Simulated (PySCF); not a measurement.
**C₄H₇PSSi: a tour of settings**

Aim: see how C₄H₇PSSi (`P[SiH2]c1cccs1`) answers to the choice of functional, basis, grid and SCF options, and what happens with inputs that are wrong on purpose.

Programs: PySCF 2.14.0, with density-fitted response routines of our own. Each step states its level of theory. These are calculated values for one molecule, in the gas phase or a continuum, unless marked as measured. Atoms are numbered from 0 throughout.

### Step 1. The starting structure

14 atoms, charge 0, multiplicity 1; geometry from: GFN2-xTB.

Bonds of the start (Å): P0–Si1 2.25, Si1–C2 1.88, C2–C3 1.37, C3–C4 1.41, C4–C5 1.36, C5–S6 1.72, S6–C2 1.74, P0–H7 1.38, P0–H8 1.38, Si1–H9 1.46, Si1–H10 1.47, C3–H11 1.08, C4–H12 1.08, C5–H13 1.07.

### Step 2. Excited states and response: KT2/def2-SVPD

The job: settings as JSON, then the geometry in Å.

```
{"job": {"kind": "uv", "xc": "KT2", "basis": "def2-SVPD", "nstates": 1, "ntriplets": 0, "tda": true, "scf": {"conv": 1e-11, "aux": "def2-universal-jkfit"}}, "charge": 0, "multiplicity": 1}
P      3.074946     0.874043    -0.100476
Si     1.713949    -0.891170     0.194172
C     -0.099720    -0.402331     0.197858
C     -0.974551    -0.353776    -0.849230
C     -2.260109     0.106477    -0.496036
C     -2.355095     0.409592     0.824074
S     -0.876749     0.139027     1.653993
H      2.431264     1.685975     0.818229
H      2.359699     1.412090    -1.157213
H      2.045127    -1.496741     1.485418
H      1.920076    -1.818386    -0.921719
H     -0.701017    -0.645926    -1.848042
H     -3.074930     0.205526    -1.191074
H     -3.203568     0.775126     1.367880
```

Level: TDA KT2/def2-SVPD, vertical, gas phase, core orbitals frozen in the response.

Launch:

```console
$ OMP_NUM_THREADS=1 python probes_run.py task.json out
```

The driver reads the jobs from task.json and runs them one after another.

The log of the run:

```text
final grid: 118040 points
cycle   1  E = -1196.4877178376  dE =  8.207e-01  |g| = 4.576e-01  |ddm| = 6.571e+00
cycle   2  E = -1196.3097659096  dE =  1.780e-01  |g| = 8.929e-01  |ddm| = 2.786e+00
cycle   3  E = -1196.5423653237  dE = -2.326e-01  |g| = 1.619e-01  |ddm| = 2.335e+00
cycle   4  E = -1196.5505518507  dE = -8.187e-03  |g| = 5.920e-02  |ddm| = 5.505e-01
cycle   5  E = -1196.5514685286  dE = -9.167e-04  |g| = 2.273e-02  |ddm| = 1.982e-01
cycle   6  E = -1196.5515954506  dE = -1.269e-04  |g| = 1.013e-02  |ddm| = 6.064e-02
cycle   7  E = -1196.5516217506  dE = -2.630e-05  |g| = 4.086e-03  |ddm| = 2.989e-02
cycle   8  E = -1196.5516265773  dE = -4.827e-06  |g| = 6.852e-04  |ddm| = 9.843e-03
cycle   9  E = -1196.5516267158  dE = -1.385e-07  |g| = 1.716e-04  |ddm| = 2.146e-03
cycle  10  E = -1196.5516267258  dE = -1.000e-08  |g| = 3.966e-05  |ddm| = 4.581e-04
cycle  11  E = -1196.5516267261  dE = -3.133e-10  |g| = 2.625e-05  |ddm| = 1.435e-04
cycle  12  E = -1196.5516267263  dE = -1.992e-10  |g| = 4.375e-06  |ddm| = 5.637e-05
cycle  13  E = -1196.5516267263  dE = -7.503e-12  |g| = 1.282e-06  |ddm| = 1.344e-05
converged SCF energy = -1196.5516267263

Static polarisability (au): isotropic 122.542, principal 97.307 113.024 157.297

Singlet excitations
state   eV       nm        f      main configurations
  1   4.7432    261.4   0.20501   H->L 0.68, H-2->L 0.27
```

It took 44 s on 1 thread of Arm Neoverse V1, shared host; peak memory 0.71 GiB.

The orbitals next to the gap, with their largest atomic shares:

| orbital | eV | atoms |
| --- | --- | --- |
| HOMO−3 | -8.13 | P0 29 %, Si1 26 %, H10 8 % |
| HOMO−2 | -6.71 | P0 42 %, C2 13 %, Si1 11 % |
| HOMO−1 | -6.43 | S6 43 %, C3 20 %, C4 16 % |
| HOMO | -5.80 | P0 24 %, C2 20 %, C5 19 % |
| LUMO | -1.71 | C2 20 %, S6 20 %, C5 19 % |
| LUMO+1 | -0.69 | S6 41 %, Si1 16 %, C2 9 % |
| LUMO+2 | -0.30 | P0 34 %, Si1 19 %, H7 10 % |

With each of the 1 states as a Gaussian band of 0.4 eV half-width at 1/e, the curve within the window shown has maxima at 262 nm (ε 8,300) L/(mol cm). Beyond the last state computed it falls off for lack of states. The curve at chosen wavelengths:

(nm, ε (L/mol/cm)): (246, 4730), (248, 5453), (250, 6147), (252, 6781), (254, 7330), (257, 7943), (259, 8188), (261, 8296), (263, 8265), (265, 8105), (267, 7828), (269, 7451), (271, 6995), (274, 6207), (276, 5643), (278, 5070), (280, 4505), (282, 3959), (284, 3444), (286, 2967), (288, 2532), (291, 1963), (293, 1640), (295, 1359), (297, 1117), (299, 912)

Leading natural transition orbitals of singlet state 1: the hole lies on P0 56 %; C2 8 %; H7, H8 about 8 % each; the particle on C2, C5 about 20 % each; S6 20 %; C3 10 %.

Ground-state properties from the same run:

| property | computed |
| --- | --- |
| dipole moment (D) | 1.46 |
| polarisability (Å³) | 18.16 |
| HOMO–LUMO gap (eV) | 4.08 |
| −ε(HOMO) (eV) | 5.80 |

Orbitals, density, ELF and potential are computed afterwards from the orbital file.

Frontier orbitals at KT2/def2-SVPD, with the share of their density that lies nearest to each atom:

| orbital | energy (eV) | lies on |
| --- | --- | --- |
| HOMO | -5.80 | P0 23 %; C2, C5 about 21 % each; C3, C4 about 8 % each |
| LUMO | -1.71 | C2, C5 about 20 % each; S6 18 %; C3 11 % |

ELF in a plane through or near 5 of the atoms.

Values, 10 rows by 14 columns:
```
0.00 0.00 0.00 0.00 0.00 0.00 0.00 0.00 0.00 0.00 0.00 0.00 0.00 0.00
0.00 0.00 0.00 0.00 0.00 0.00 0.01 0.18 0.23 0.01 0.00 0.00 0.00 0.00
0.00 0.00 0.00 0.01 0.01 0.00 0.27 0.82 0.83 0.16 0.09 0.55 0.00 0.00
0.00 0.06 0.36 0.21 0.17 0.04 0.18 0.83 0.46 0.70 0.95 1.00 0.42 0.00
0.00 0.60 0.87 0.71 0.75 0.37 0.49 0.72 0.40 0.43 0.33 0.60 0.03 0.00
0.00 0.52 0.84 0.81 0.88 0.34 0.77 0.73 0.55 0.38 0.54 0.16 0.01 0.00
0.00 0.02 0.17 0.12 0.28 0.23 0.07 0.49 0.35 0.75 0.88 0.88 0.04 0.00
0.00 0.00 0.00 0.01 0.18 0.11 0.04 0.98 0.98 0.07 0.07 0.14 0.00 0.00
0.00 0.00 0.00 0.00 0.01 0.00 0.00 0.51 0.63 0.01 0.00 0.00 0.00 0.00
0.00 0.00 0.00 0.00 0.00 0.00 0.00 0.00 0.00 0.00 0.00 0.00 0.00 0.00
```
The map spans 11.7 Å across and 9.1 Å up, centred on the molecule. Atoms in the plane (x, y in Å): C3 (1.0, -0.9), C4 (2.3, -0.4), C5 (2.4, 0.9), H11 (0.7, -2.0), H13 (3.2, 1.5).

log10 of the density (e/Å³) in the same plane.

Ten even steps from ' ' (-4.0) to '@' (1.6):
```
                                                        
                          ..........                    
                      ..::::--------::......            
          ............::----========----::::::..        
      ....::::::::::::----==++++++++========--::..      
    ..::::--------------==++********++++++++++==::..    
  ..::--==================++**######****####**==--..    
..::--====++++++++++====++****########%%####**==--::    
..::--==++**********++++++**********##@@##**++==--..    
..::--==++****************####******######**==--::..    
..::--==++++**************############%%##**==--::..    
  ..----==++++++****++++++**####%%########**++==::..    
  ..::----====++++++++==++++**##%%##********++==::..    
    ..::::----============++**####**++++++++==--::      
        ..::::------------++++****++==--------::..      
          ....::::::::::--====++++==--::::::....        
            ......::....::----------::......            
                        ....::::::....                  
                                                        
                                                        
```
The map spans 11.7 Å across and 9.1 Å up, centred on the molecule. Atoms in the plane (x, y in Å): C3 (1.0, -0.9), C4 (2.3, -0.4), C5 (2.4, 0.9), H11 (0.7, -2.0), H13 (3.2, 1.5).

On the surface of density 0.002 e/bohr³ the electrostatic potential runs from -0.68 V near P0 to 1.05 V near H13.

### Step 3. Shielding tensors: CAM-B3LYP/6-31++G** in methanol

The job, as its differences from that of step 2:

```diff
@@ -1,2 +1,2 @@
-{"job": {"kind": "uv", "xc": "KT2", "basis": "def2-SVPD", "nstates": 1, "ntriplets": 0, "tda": true, "scf": {"conv": 1e-11, "aux": "def2-universal-jkfit"}}, "charge": 0, "multiplicity": 1}
+{"job": {"kind": "nmr", "xc": "CAM-B3LYP", "basis": "6-31++G**", "solvent": "methanol", "pop": true, "scf": {"aux": "def2-universal-jkfit", "level_shift": 0.1}}, "charge": 0, "multiplicity": 1}
 P      3.074946     0.874043    -0.100476
```

Method: GIAO CAM-B3LYP/6-31++G** NMR shielding, non-relativistic, IEF-PCM methanol.

The log of the run:

```text
final grid: 118040 points
cycle   1  E = -1185.5093538865  dE =  1.151e+00  |g| = 2.828e-01  |ddm| = 7.397e+00
cycle   2  E = -1185.5383531034  dE = -2.900e-02  |g| = 1.340e-01  |ddm| = 2.811e+00
cycle   3  E = -1185.5432194897  dE = -4.866e-03  |g| = 4.780e-02  |ddm| = 1.283e+00
cycle   4  E = -1185.5439599725  dE = -7.405e-04  |g| = 1.188e-02  |ddm| = 4.176e-01
cycle   5  E = -1185.5440309913  dE = -7.102e-05  |g| = 2.817e-03  |ddm| = 1.192e-01
cycle   6  E = -1185.5440375621  dE = -6.571e-06  |g| = 1.209e-03  |ddm| = 5.081e-02
cycle   7  E = -1185.5440386040  dE = -1.042e-06  |g| = 5.348e-04  |ddm| = 2.296e-02
cycle   8  E = -1185.5440387812  dE = -1.772e-07  |g| = 1.477e-04  |ddm| = 6.720e-03
cycle   9  E = -1185.5440388036  dE = -2.237e-08  |g| = 7.067e-05  |ddm| = 2.466e-03
cycle  10  E = -1185.5440388077  dE = -4.098e-09  |g| = 2.460e-05  |ddm| = 6.905e-04
cycle  11  E = -1185.5440388084  dE = -7.587e-10  |g| = 9.524e-06  |ddm| = 3.314e-04
level shift removed, Fock matrix diagonalised once more
converged SCF energy = -1185.5440388084

GIAO shielding tensors (ppm)
atom      isotropic    diamagn.    paramagn.     s11        s22        s33       span
  0 P      603.671     962.740    -359.069    561.697    622.150    627.165     65.468
  1 Si     448.930     882.478    -433.548    420.508    445.857    480.425     59.917
  2 C       55.522     278.891    -223.369    -13.373     20.858    159.081    172.454
  3 C       65.490     263.241    -197.751    -18.134     55.209    159.396    177.530
  4 C       74.421     254.509    -180.088     -2.319     62.018    163.563    165.882
  5 C       61.456     266.636    -205.179    -25.396     52.729    157.037    182.433
  6 S      303.111    1059.197    -756.085    152.721    349.285    407.329    254.608
  7 H       30.409      31.572      -1.163     25.179     28.801     37.246     12.068
  8 H       30.443      31.076      -0.634     25.523     28.343     37.462     11.939
  9 H       27.053      28.896      -1.843     23.015     26.228     31.915      8.900
 10 H       26.925      29.342      -2.417     22.956     25.730     32.089      9.134
 11 H       23.998      32.405      -8.407     20.537     23.134     28.324      7.786
 12 H       24.254      28.682      -4.428     21.067     24.632     27.062      5.995
 13 H       23.821      28.860      -5.039     21.120     23.369     26.974      5.853
```

Wall time 41 s (1 thread of Arm Neoverse V1, shared host); peak memory 1.1 GiB.

No reference compound was run at this level, so shieldings alone are listed. Atoms listed in one row are averaged.

| atoms | environment | σ (ppm) |
| --- | --- | --- |
| C2 | substituted aromatic carbon next to the ring sulfur | 55.5 |
| C5 | aromatic CH next to the ring sulfur | 61.5 |
| C3 | aromatic CH | 65.5 |
| C4 | aromatic CH | 74.4 |
| H13 | hydrogen on an aromatic CH next to the ring sulfur | 23.82 |
| H11 | hydrogen on an aromatic CH | 24.00 |
| H12 | hydrogen on an aromatic CH | 24.25 |
| H9, H10 | hydrogen on a silicon bonded to C, P | 26.99 |
| H7, H8 | hydrogen on a phosphorus bonded to Si | 30.43 |
| P0 | phosphorus bonded to Si, 2 H | 603.7 |
| Si1 | silicon bonded to C, P, 2 H | 448.9 |
| S6 | aromatic ring sulfur | 303 |

The run also stored atomic charges by several schemes (e):

| atoms | IAO | Hirshfeld | ESP fit |
| --- | --- | --- | --- |
| P0 | -0.12 | -0.05 | -0.49 |
| Si1 | 0.62 | 0.29 | 0.67 |
| C2 | -0.44 | -0.14 | -0.38 |
| C3 | -0.17 | -0.08 | 0.01 |
| C4 | -0.19 | -0.08 | -0.30 |
| C5 | -0.31 | -0.09 | -0.15 |
| S6 | 0.32 | 0.10 | 0.02 |

Mulliken charges and Mayer bond orders break down with diffuse functions, so they are left out here.

With diffuse functions Mulliken charges and Mayer bond orders lose their meaning; the other schemes are steadier.

Ring of atoms C2, C3, C4, C5, S6: NICS(0) -11.4, NICS(1) -9.7, NICS(1)zz -26.9 ppm (means of both faces).

### Step 4. Shielding tensors: revPBE/6-31++G**

The job, as its differences from that of step 3:

```diff
@@ -1,4 +1,4 @@
-{"job": {"kind": "nmr", "xc": "CAM-B3LYP", "basis": "6-31++G**", "solvent": "methanol", "pop": true, "scf": {"aux": "def2-universal-jkfit", "level_shift": 0.1}}, "charge": 0, "multiplicity": 1}
+{"job": {"kind": "nmr", "xc": "revPBE", "basis": "6-31++G**", "pop": true, "scf": {"max_cycle": 66}}, "charge": 0, "multiplicity": 1}
 P      3.074946     0.874043    -0.100476
-Si     1.713949    -0.891170     0.194172
+Si     2.394448    -0.008564     0.046848
 C     -0.099720    -0.402331     0.197858
```

Method: GIAO revPBE/6-31++G** NMR shielding, non-relativistic, gas phase.

The log of the run:

```text
final grid: 118040 points
cycle   1  E = -1183.2781955974  dE =  3.601e+00  |g| = 6.436e-01  |ddm| = 2.096e+01
cycle   2  E = -1180.9319018852  dE =  2.346e+00  |g| = 2.167e+00  |ddm| = 3.525e+01
cycle   3  E = -1183.2481775805  dE = -2.316e+00  |g| = 6.508e-01  |ddm| = 3.672e+01
cycle   4  E = -1183.3564364817  dE = -1.083e-01  |g| = 3.516e-01  |ddm| = 8.638e+00
cycle   5  E = -1183.3804866371  dE = -2.405e-02  |g| = 2.733e-01  |ddm| = 7.104e+00
cycle   6  E = -1183.4228385125  dE = -4.235e-02  |g| = 5.608e-02  |ddm| = 4.945e+00
cycle   7  E = -1183.4234737869  dE = -6.353e-04  |g| = 4.141e-02  |ddm| = 5.643e-01
cycle   8  E = -1183.4238455135  dE = -3.717e-04  |g| = 1.758e-02  |ddm| = 2.825e-01
cycle   9  E = -1183.4239842008  dE = -1.387e-04  |g| = 8.428e-03  |ddm| = 2.736e-01
cycle  10  E = -1183.4240038539  dE = -1.965e-05  |g| = 3.281e-03  |ddm| = 7.522e-02
cycle  11  E = -1183.4240082649  dE = -4.411e-06  |g| = 8.162e-04  |ddm| = 4.928e-02
cycle  12  E = -1183.4240081268  dE =  1.381e-07  |g| = 9.110e-04  |ddm| = 2.327e-02
cycle  13  E = -1183.4240085410  dE = -4.142e-07  |g| = 3.063e-04  |ddm| = 2.162e-02
cycle  14  E = -1183.4240085455  dE = -4.521e-09  |g| = 2.987e-04  |ddm| = 1.001e-02
cycle  15  E = -1183.4240085876  dE = -4.208e-08  |g| = 1.025e-04  |ddm| = 3.435e-03
cycle  16  E = -1183.4240085914  dE = -3.795e-09  |g| = 1.515e-05  |ddm| = 1.126e-03
cycle  17  E = -1183.4240085913  dE =  6.230e-11  |g| = 2.144e-05  |ddm| = 2.680e-04
converged SCF energy = -1183.4240085913

GIAO shielding tensors (ppm)
atom      isotropic    diamagn.    paramagn.     s11        s22        s33       span
  0 P      545.421     979.963    -434.541    265.279    610.671    760.314    495.034
  1 Si     441.937     894.049    -452.112    254.994    324.094    746.724    491.730
  2 C        1.995     282.639    -280.644    -93.808      7.935     91.859    185.667
  3 C       84.006     258.706    -174.700     12.487     79.880    159.652    147.164
  4 C       79.641     258.377    -178.735      7.691     68.121    163.112    155.421
  5 C       74.706     269.587    -194.881      4.696     65.636    153.786    149.091
  6 S      340.760    1058.269    -717.509    205.197    325.408    491.676    286.479
  7 H       20.373      15.478       4.895     14.079     17.481     29.559     15.480
  8 H       20.516      14.597       5.919     14.860     17.004     29.684     14.824
  9 H       19.807      26.265      -6.457     15.413     20.749     23.260      7.848
 10 H       19.739      26.050      -6.311     15.289     20.807     23.122      7.833
 11 H       24.471      32.350      -7.879     22.016     24.536     26.859      4.843
 12 H       24.500      29.154      -4.654     21.873     24.897     26.731      4.858
 13 H       24.625      29.017      -4.392     21.733     23.973     28.170      6.438
```

It took 53 s on 1 thread of Arm Neoverse V1, shared host; peak memory 0.73 GiB.

A normal end doesn't make this result sound: one atom of the first bond was moved so that the bond is 0.5 times as long. Its HOMO lies at -4.88 eV, against -7.87 eV in step 3 (CAM-B3LYP/6-31++G**), a different level, so the two don't compare directly.

[end of part 1 of 2]
